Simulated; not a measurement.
# NaCuS2: the cost of one run

Program: an electronic-structure code. Level of theory: DFT LDA+U (U = 6 eV, J = 0.9 eV on Cu d, around-mean-field double counting), plane waves, PAW. These are calculated values, not measurements.

2 further runs of the same task are left out: 2 that didn't finish. Runs told in other sessions of the task aren't counted.

## (1) Starting point

The structure is trigonal, space group R-3m (No. 166). Conventional cell: a = 3.556 Å, b = 3.556 Å, c = 19.364 Å, α = 90.00°, β = 90.00°, γ = 120.00°. Around Na (site symmetry -3m) lie 6 S at 2.82 Å. Cu (site symmetry -3m) has 6 S at 2.42 Å in its first shell of neighbours. S (site symmetry 3m) has 3 Cu at 2.42 Å and 3 Na at 2.82 Å in its first shell of neighbours.

Coordinates:

```cif
data_structure
_symmetry_space_group_name_H-M 'R-3m:H'
_symmetry_Int_Tables_number 166
_cell_length_a 3.5560
_cell_length_b 3.5560
_cell_length_c 19.3642
_cell_angle_alpha 90.000
_cell_angle_beta 90.000
_cell_angle_gamma 120.000
_cell_volume 212.05
loop_
_atom_site_label
_atom_site_type_symbol
_atom_site_symmetry_multiplicity
_atom_site_Wyckoff_symbol
_atom_site_fract_x
_atom_site_fract_y
_atom_site_fract_z
_atom_site_occupancy
Na1 Na 3 b 0.33333 0.66667 0.16667 1
Cu1 Cu 3 a 0.00000 0.00000 0.00000 1
S1 S 6 c 0.00000 0.00000 0.26670 1
```

An earlier series on this cell reached its lowest free state from «ferromagnetic start, free, default search», perhaps among other starts.

## (2) Total moment locked, 2.00 μB per cell

The input, input.yaml:

```yaml
crystal:
  lattice:
    - [1.77798089, 1.02651774, 6.45474909]
    - [-1.77798089, 1.02651774, 6.45474909]
    - [0.0, -2.05303549, 6.45474909]
  atoms:
    - { symbol: Na, position: [0.5, 0.5, 0.5] }
    - { symbol: Cu, position: [0.0, 0.0, 0.0], spin: 2.0 }
    - { symbol: S, position: [0.2667, 0.2667, 0.2667] }
    - { symbol: S, position: [0.7333, 0.7333, 0.7333] }
basis:
  ecutwfc: 420
  ecutrho_ratio: 4
kpoints:
  mp_grid: { grid: [6, 6, 6] }
hamiltonian:
  xc: lda
  hubbard:
    sites:
      - { site: 1, l: d, u: 6.0, j: 0.9, starting_ns: [{ spin: up, occupation_matrix: s1up }, { spin: down, occupation_matrix: s1down }] }
    double_counting: amf
    occupation_matrices:
      s1up:
        matrix:
          - [0.97, 0.0, 0.0, 0.0, 0.0]
          - [0.0, 0.97, 0.0, 0.0, 0.0]
          - [0.0, 0.0, 0.97, 0.0, 0.0]
          - [0.0, 0.0, 0.0, 0.97, 0.0]
          - [0.0, 0.0, 0.0, 0.0, 0.97]
      s1down:
        matrix:
          - [0.97, 0.0, 0.0, 0.0, 0.0]
          - [0.0, 0.34314, 0.0, 0.0, 0.45007]
          - [0.0, 0.0, 0.34314, 0.45007, 0.0]
          - [0.0, 0.0, 0.45007, 0.64686, 0.0]
          - [0.0, 0.45007, 0.0, 0.0, 0.64686]
    ns_hold: { iters: 8 }
scf:
  occupations: { method: gaussian, width: 0.05 }
  lower_state_search: "off"
  max_iter: 150
output:
  forces: true
  stress: true
  eigenvalues: true
  populations: true
  hubbard: { sites: [{ site: 1, l: d }] }
magnetization:
  spin_polarized: true
  initial_magnetization: 2.0
  spin_locking: { lock_magnetization: hard }
```

The typed matrices put 0.97 on the chosen orbitals and 0.02 on the others, and are held for 8 cycles. 

Launch:

```sh
> dft run input.yaml --threads 2 --pin off --max-ram 3072MiB --backend cpu --events-out ev --progress --plain --runs-dir out
```

What time and memory should one allow on 2 threads of Intel Xeon 6975P-C (Granite Rapids), shared host?

About 3.9 s, with a peak of 0.48 GiB.
